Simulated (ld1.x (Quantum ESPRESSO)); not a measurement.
# A TM potential for Bi, from input to tests, part 2 of 2

Do these settings give a usable potential? It is generated, then checked for transferability, scattering, ghosts and hardness.

ld1.x (Quantum ESPRESSO) 7.5; PBE, scalar-relativistic. Step numbers count through all parts.

## Step 3: Transferability test

Bi.test.in reads:

```
 &input
   title='Bi', zed=83., rel=1, dft='PBE', iswitch=2,
   config='[Xe] 4f14 5d10 6s1 6p4'
 /
 &test
   file_pseudo='Bi.UPF', nconf=8,
   configts(1)='5d10 6s1 6p4',
   configts(2)='5d10 6s2 6p3',
   configts(3)='5d10 6s2 6p2',
   configts(4)='5d10 6s2 6p1',
   configts(5)='5d10 6s2 6p0',
   configts(6)='5d10 6s1 6p3',
   configts(7)='5d10 6s0 6p5',
   configts(8)='5d9 6s2 6p3'
 /
```

Command:

```
$ ld1.x < Bi.test.in > Bi.test.out
```

Bi.test.out, the pseudopotential blocks, each with the warnings that came before it:

```text
     ---------------------- Testing the pseudopotential ----------------------

     Bi
     scalar relativistic calculation

     atomic number is 83.00   valence charge is 15.00
     dft =PBE   lsd =0 sic =0 latt =0  beta=0.20 tr2=1.0E-14
     mesh =1283 r(mesh) = 100.09897 xmin = -7.00 dx = 0.01250

     n l     nl             e AE (Ry)        e PS (Ry)    De AE-PS (Ry)
     3 2     5D   1(10.00)       -2.10951       -2.10952        0.00002
     1 0     6S   1( 1.00)       -1.13925       -1.13926        0.00001
     2 1     6P   1( 4.00)       -0.38533       -0.38533        0.00000

     eps = 9.7E-15  iter = 11

     Etot =  -43060.810449 Ry,  -21530.405225 Ha, -585872.172598 eV
     Etotps =  -140.276511 Ry,     -70.138256 Ha,   -1908.559164 eV

     Ekin =      80.121780 Ry,      40.060890 Ha,    1090.112354 eV
     Encl =    -329.054146 Ry,    -164.527073 Ha,   -4477.009729 eV
     Ehrt =     121.250693 Ry,      60.625346 Ha,    1649.699714 eV
     Ecxc =     -15.861761 Ry,      -7.930880 Ha,    -215.810248 eV
     Epseu=       3.266922 Ry,       1.633461 Ha,      44.448744 eV

     ---------------------- End of pseudopotential test ----------------------

     ---------------------- Testing the pseudopotential ----------------------

     Bi
     scalar relativistic calculation

     atomic number is 83.00   valence charge is 15.00
     dft =PBE   lsd =0 sic =0 latt =0  beta=0.20 tr2=1.0E-14
     mesh =1283 r(mesh) = 100.09897 xmin = -7.00 dx = 0.01250

     n l     nl             e AE (Ry)        e PS (Ry)    De AE-PS (Ry)
     3 2     5D   1(10.00)       -1.99050       -1.98564       -0.00486
     1 0     6S   1( 2.00)       -1.06401       -1.06310       -0.00092
     2 1     6P   1( 3.00)       -0.33594       -0.33555       -0.00039

     eps = 6.9E-15  iter = 16

     Etot =  -43061.551493 Ry,  -21530.775746 Ha, -585882.255013 eV
     Etotps =  -141.017408 Ry,     -70.508704 Ha,   -1918.639582 eV
     dEtot_ae =      -0.741044 Ry
     dEtot_ps =      -0.740897 Ry,   Delta E=      -0.000147 Ry

     Ekin =      79.380560 Ry,      39.690280 Ha,    1080.027542 eV
     Encl =    -331.087334 Ry,    -165.543667 Ha,   -4504.672667 eV
     Ehrt =     122.830126 Ry,      61.415063 Ha,    1671.189002 eV
     Ecxc =     -16.024635 Ry,      -8.012317 Ha,    -218.026259 eV
     Epseu=       3.883874 Ry,       1.941937 Ha,      52.842800 eV

     ---------------------- End of pseudopotential test ----------------------

     ---------------------- Testing the pseudopotential ----------------------

     Bi
     scalar relativistic calculation

     atomic number is 83.00   valence charge is 15.00
     dft =PBE   lsd =0 sic =0 latt =0  beta=0.20 tr2=1.0E-14
     mesh =1283 r(mesh) = 100.09897 xmin = -7.00 dx = 0.01250

     n l     nl             e AE (Ry)        e PS (Ry)    De AE-PS (Ry)
     3 2     5D   1(10.00)       -2.58649       -2.58250       -0.00398
     1 0     6S   1( 2.00)       -1.62502       -1.62508        0.00005
     2 1     6P   1( 2.00)       -0.84073       -0.84105        0.00031

     eps = 9.1E-15  iter = 23

     Etot =  -43060.969920 Ry,  -21530.484960 Ha, -585874.342311 eV
     Etotps =  -140.435621 Ry,     -70.217810 Ha,   -1910.723963 eV
     dEtot_ae =      -0.159471 Ry
     dEtot_ps =      -0.159110 Ry,   Delta E=      -0.000361 Ry

     Ekin =      79.273162 Ry,      39.636581 Ha,    1078.566316 eV
     Encl =    -322.144053 Ry,    -161.072027 Ha,   -4382.993128 eV
     Ehrt =     114.339608 Ry,      57.169804 Ha,    1555.669614 eV
     Ecxc =     -15.577698 Ry,      -7.788849 Ha,    -211.945381 eV
     Epseu=       3.673361 Ry,       1.836680 Ha,      49.978617 eV

     ---------------------- End of pseudopotential test ----------------------

     ---------------------- Testing the pseudopotential ----------------------

     Bi
     scalar relativistic calculation

     atomic number is 83.00   valence charge is 15.00
     dft =PBE   lsd =0 sic =0 latt =0  beta=0.20 tr2=1.0E-14
     mesh =1283 r(mesh) = 100.09897 xmin = -7.00 dx = 0.01250

     n l     nl             e AE (Ry)        e PS (Ry)    De AE-PS (Ry)
     3 2     5D   1(10.00)       -3.27313       -3.26698       -0.00616  !
     1 0     6S   1( 2.00)       -2.25679       -2.25718        0.00039
     2 1     6P   1( 1.00)       -1.41074       -1.41131        0.00057

     eps = 5.7E-15  iter = 21

     Etot =  -43059.849300 Ry,  -21529.924650 Ha, -585859.095501 eV
     Etotps =  -139.313919 Ry,     -69.656960 Ha,   -1895.462436 eV
     dEtot_ae =       0.961149 Ry
     dEtot_ps =       0.962592 Ry,   Delta E=      -0.001443 Ry

     Ekin =      79.104648 Ry,      39.552324 Ha,    1076.273560 eV
     Encl =    -311.914071 Ry,    -155.957035 Ha,   -4243.807125 eV
     Ehrt =     105.218381 Ry,      52.609190 Ha,    1431.569001 eV
     Ecxc =     -15.065893 Ry,      -7.532946 Ha,    -204.981913 eV
     Epseu=       3.343015 Ry,       1.671508 Ha,      45.484042 eV

     ---------------------- End of pseudopotential test ----------------------

     Warning: n=2, l=1 expected 0 nodes, found 1
     ---------------------- Testing the pseudopotential ----------------------

     Bi
     scalar relativistic calculation

     atomic number is 83.00   valence charge is 15.00
     dft =PBE   lsd =0 sic =0 latt =0  beta=0.20 tr2=1.0E-14
     mesh =1283 r(mesh) = 100.09897 xmin = -7.00 dx = 0.01250

     n l     nl             e AE (Ry)        e PS (Ry)    De AE-PS (Ry)
     3 2     5D   1(10.00)       -4.02884       -4.01540       -0.01344  !
     1 0     6S   1( 2.00)       -2.93979       -2.93830       -0.00149
     2 1     6P   1( 0.00)       -2.02934       -2.02934        0.00000

     eps = 9.5E-15  iter = 18

     Etot =  -43058.133641 Ry,  -21529.066820 Ha, -585835.752762 eV
     Etotps =  -137.597519 Ry,     -68.798759 Ha,   -1872.109615 eV
     dEtot_ae =       2.676809 Ry
     dEtot_ps =       2.678992 Ry,   Delta E=      -0.002184 Ry

     Ekin =      78.869106 Ry,      39.434553 Ha,    1073.068859 eV
     Encl =    -300.748159 Ry,    -150.374080 Ha,   -4091.887164 eV
     Ehrt =      95.898391 Ry,      47.949196 Ha,    1304.764082 eV
     Ecxc =     -14.524354 Ry,      -7.262177 Ha,    -197.613903 eV
     Epseu=       2.907497 Ry,       1.453749 Ha,      39.558512 eV

     ---------------------- End of pseudopotential test ----------------------

     ---------------------- Testing the pseudopotential ----------------------

     Bi
     scalar relativistic calculation

     atomic number is 83.00   valence charge is 15.00
     dft =PBE   lsd =0 sic =0 latt =0  beta=0.20 tr2=1.0E-14
     mesh =1283 r(mesh) = 100.09897 xmin = -7.00 dx = 0.01250

     n l     nl             e AE (Ry)        e PS (Ry)    De AE-PS (Ry)
     3 2     5D   1(10.00)       -2.70890       -2.71003        0.00113
     1 0     6S   1( 1.00)       -1.70451       -1.70559        0.00108
     2 1     6P   1( 3.00)       -0.89849       -0.89910        0.00062

     eps = 9.6E-15  iter = 16

     Etot =  -43060.174780 Ry,  -21530.087390 Ha, -585863.523873 eV
     Etotps =  -139.640272 Ry,     -69.820136 Ha,   -1899.902686 eV
     dEtot_ae =       0.635670 Ry
     dEtot_ps =       0.636239 Ry,   Delta E=      -0.000570 Ry

     Ekin =      80.031232 Ry,      40.015616 Ha,    1088.880387 eV
     Encl =    -320.043618 Ry,    -160.021809 Ha,   -4354.415253 eV
     Ehrt =     112.741247 Ry,      56.370624 Ha,    1533.922815 eV
     Ecxc =     -15.398795 Ry,      -7.699398 Ha,    -209.511280 eV
     Epseu=       3.029662 Ry,       1.514831 Ha,      41.220646 eV

     ---------------------- End of pseudopotential test ----------------------

     ---------------------- Testing the pseudopotential ----------------------

     Bi
     scalar relativistic calculation

     atomic number is 83.00   valence charge is 15.00
     dft =PBE   lsd =0 sic =0 latt =0  beta=0.20 tr2=1.0E-14
     mesh =1283 r(mesh) = 100.09897 xmin = -7.00 dx = 0.01250

     n l     nl             e AE (Ry)        e PS (Ry)    De AE-PS (Ry)
     3 2     5D   1(10.00)       -2.22189       -2.22892        0.00703  !
     1 0     6S   1( 0.00)       -1.20873       -1.21036        0.00163
     2 1     6P   1( 5.00)       -0.43113       -0.43166        0.00053

     eps = 5.1E-15  iter = 12

     Etot =  -43060.044661 Ry,  -21530.022330 Ha, -585861.753514 eV
     Etotps =  -139.510081 Ry,     -69.755041 Ha,   -1898.131356 eV
     dEtot_ae =       0.765789 Ry
     dEtot_ps =       0.766430 Ry,   Delta E=      -0.000641 Ry

     Ekin =      80.911757 Ry,      40.455878 Ha,    1100.860532 eV
     Encl =    -327.056262 Ry,    -163.528131 Ha,   -4449.827137 eV
     Ehrt =     119.763989 Ry,      59.881994 Ha,    1629.472079 eV
     Ecxc =     -15.711435 Ry,      -7.855718 Ha,    -213.764966 eV
     Epseu=       2.581870 Ry,       1.290935 Ha,      35.128136 eV

     ---------------------- End of pseudopotential test ----------------------

     BEWARE! Errors in PS-KS equations
     Warning: n=1, l=0 expected 0 nodes, found 1
     Warning: n=3, l=2 expected 0 nodes, found 1
     ---------------------- Testing the pseudopotential ----------------------

     Bi
     scalar relativistic calculation

     atomic number is 83.00   valence charge is 15.00
     dft =PBE   lsd =0 sic =0 latt =0  beta=0.20 tr2=1.0E-14
     mesh =1283 r(mesh) = 100.09897 xmin = -7.00 dx = 0.01250

     n l     nl             e AE (Ry)        e PS (Ry)    De AE-PS (Ry)
     3 2     5D   1( 9.00)       -2.93266       -5.21830        2.28564  !
     1 0     6S   1( 2.00)       -1.79075       -3.86726        2.07651  !
     2 1     6P   1( 3.00)       -0.94225       -1.03124        0.08898  !

     eps = 1.0E-15  iter = 29

     Etot =  -43059.102369 Ry,  -21529.551184 Ha, -585848.932980 eV
     Etotps =  -136.080048 Ry,     -68.040024 Ha,   -1851.463375 eV
     dEtot_ae =       1.708080 Ry
     dEtot_ps =       4.196463 Ry,   Delta E=      -2.488383 Ry

     Ekin =      71.281992 Ry,      35.640996 Ha,     969.840905 eV
     Encl =    -279.689356 Ry,    -139.844678 Ha,   -3805.367552 eV
     Ehrt =      82.225999 Ry,      41.113000 Ha,    1118.741715 eV
     Ecxc =     -13.241277 Ry,      -6.620638 Ha,    -180.156750 eV
     Epseu=       3.342594 Ry,       1.671297 Ha,      45.478306 eV

     ---------------------- End of pseudopotential test ----------------------
```

1 test gave no usable energy difference (5d9 6s2 6p3).

Energies count from the reference configuration 5d10 6s1 6p4; the error is all-electron less pseudo. A star marks tests that logged a warning.

| valence configuration | charge | ΔE all-electron (eV) | error AE − PS (meV) |
| --- | --- | --- | --- |
| 5d10 6s2 6p3 | 0 | -10.082 | -2.0 |
| 5d10 6s2 6p2 | +1 | -2.170 | -4.9 |
| 5d10 6s2 6p1 | +2 | 13.077 | -20 |
| 5d10 6s2 6p0 * | +3 | 36.420 | -30 |
| 5d10 6s1 6p3 | +1 | 8.649 | -7.8 |
| 5d10 6s0 6p5 | 0 | 10.419 | -8.7 |

## Step 4: Logarithmic derivatives

Taken from the files of the generation run. The phase is arctan(r·u′/u) with u = r·R, unwrapped, with energies in Ry. A pole is an energy at which the radial function vanishes at the test radius. The pseudo phase is shifted by a multiple of π to meet the all-electron one at the reference energy. Levels narrower than the energy grid can be missing from the poles. The last column is the largest difference on the grid between −1 and +1 Ry.

| channel | radius (bohr) | reference (Ry) | poles AE | poles PS | window around the reference with phases within 0.05 rad (Ry) | largest difference near zero (rad) |
| --- | --- | --- | --- | --- | --- | --- |
| s | 2.89 | -1.14 | -0.49 | -0.49 | below 1.8 | 0.005 |
| p | 2.89 | -0.39 | 0.99 | -1.53, 1.01 | -1.4 to 4.3 | 0.010 |
| d | 2.89 | -2.11 | -2.06, 3.33 | -2.06, 3.31 | the whole range | 0.008 |

Phases (rad) along the scan:

| E (Ry) | p AE | p PS | d AE | d PS |
| --- | --- | --- | --- | --- |
| -4.00 | 1.377 | 4.518 | 1.391 | 1.391 |
| -3.52 | 1.361 | 4.501 | 1.377 | 1.377 |
| -3.04 | 1.338 | 4.478 | 1.356 | 1.356 |
| -2.56 | 1.307 | 4.445 | 1.313 | 1.313 |
| -2.08 | 1.259 | 4.392 | -1.513 | -1.513 |
| -1.60 | 1.174 | 4.232 | -1.788 | -1.788 |
| -1.12 | 0.980 | 0.995 | -1.844 | -1.845 |
| -0.64 | 0.247 | 0.252 | -1.910 | -1.911 |
| -0.16 | -1.045 | -1.044 | -2.019 | -2.019 |
| 0.32 | -1.405 | -1.402 | -2.254 | -2.256 |
| 0.80 | -1.537 | -1.533 | -2.949 | -2.957 |
| 1.28 | -1.614 | -1.609 | -3.998 | -4.005 |
| 1.76 | -1.674 | -1.668 | -4.401 | -4.404 |
| 2.24 | -1.735 | -1.728 | -4.558 | -4.561 |
| 2.72 | -1.814 | -1.804 | -4.643 | -4.645 |
| 3.20 | -1.946 | -1.933 | -4.699 | -4.702 |
| 3.68 | -2.259 | -2.243 | -4.744 | -4.747 |
| 4.16 | -3.238 | -3.275 | -4.785 | -4.788 |
| 4.64 | -4.128 | -4.171 | -4.829 | -4.833 |

## Step 5: Plane-wave convergence, by spherical Bessel functions

This step uses the generator's waves and projectors in a separate script. Basis: spherical Bessel functions vanishing at 20 bohr, q² up to the cutoff; potential fixed at the reference.

All-electron valence levels (Ry): 6s -1.1393, 6p -0.3853, 5d -2.1095. The lowest levels of each channel (Ry) by cutoff; the last column sums, over occupied levels, occupation times the distance from the level at 400 Ry. A positive value at high cutoff is not a bound level.

| cutoff (Ry) | s #1 | s #2 | p #1 | p #2 | d #1 | f #1 | Σ f·Δε (mRy) |
| --- | --- | --- | --- | --- | --- | --- | --- |
| 8 | -1.1119 | -0.5398 | -0.3806 | 0.0213 | -0.3607 | 0.1088 | 17534.8 |
| 15 | -3.6661 | -1.1178 | -0.3854 | 0.0213 | -1.0653 | 0.1087 | 10464.1 |
| 25 | -5.7351 | -1.1344 | -0.9938 | -0.3852 | -1.7830 | 0.1087 | 3270.5 |
| 40 | -6.0535 | -1.1381 | -1.5025 | -0.3853 | -2.0887 | 0.1087 | 209.4 |
| 55 | -6.0635 | -1.1390 | -1.5222 | -0.3853 | -2.1061 | 0.1087 | 34.5 |
| 80 | -6.0744 | -1.1392 | -1.5280 | -0.3853 | -2.1077 | 0.1087 | 18.9 |
| 90 | -6.0747 | -1.1392 | -1.5296 | -0.3853 | -2.1088 | 0.1087 | 7.6 |
| 110 | -6.0747 | -1.1392 | -1.5306 | -0.3853 | -2.1094 | 0.1087 | 1.1 |
| 120 | -6.0747 | -1.1392 | -1.5306 | -0.3853 | -2.1095 | 0.1087 | 0.6 |
| 160 | -6.0748 | -1.1393 | -1.5308 | -0.3853 | -2.1095 | 0.1087 | 0.3 |
| 400 | -6.0749 | -1.1393 | -1.5308 | -0.3853 | -2.1095 | 0.1087 | 0.0 |

The sum stays within 10 mRy from 90 Ry and within 1 mRy from 120 Ry. The sum leaves out empty levels, which can need more. Ghost test: ghost states, bound below the all-electron valence or empty levels of the same l: s at -82.7 eV, p at -20.8 eV.

## Step 6: Summary of results

What follows sums up all 2 parts.

| quantity | value |
| --- | --- |
| cutoffs for 10 and 1 mRy, occupied levels | 90 Ry and 120 Ry |
| bound ghosts | s at -82.65 eV, p at -20.83 eV |
| largest test error (AE − PS) | -30 meV, for 5d10 6s2 6p0 (one of 2 tests with a warning) (1 test unsolved) |
| largest phase difference near zero energy, channels read | 0.010 rad |

In words: A bound ghost (s, p) makes it unfit for use: electrons can fall into a state that the atom doesn't have. The worst unpolarised test, 5d10 6s2 6p0, is off by 30 meV on 36.4 eV; by total energies transferability rates as fair where solved. Of the tests 1 gave no usable energy difference, which is a warning in itself. By its cutoff, 90 Ry for the looser tolerance, it is hard. The slowest occupied level is 5d: taken alone it needs 90 Ry to come within 1 mRy, against 45 Ry for 6s. Near zero energy the phases of the channels with partial waves agree within 0.010 rad. The pseudo curves have a pole with no partner nearby in the atom's: p at -1.53 Ry. All of this concerns the isolated atom, not yet a solid.

Run time: the run behind this needed 1.8 s of wall time on one thread of Arm Neoverse V1. The machine was shared with other jobs.
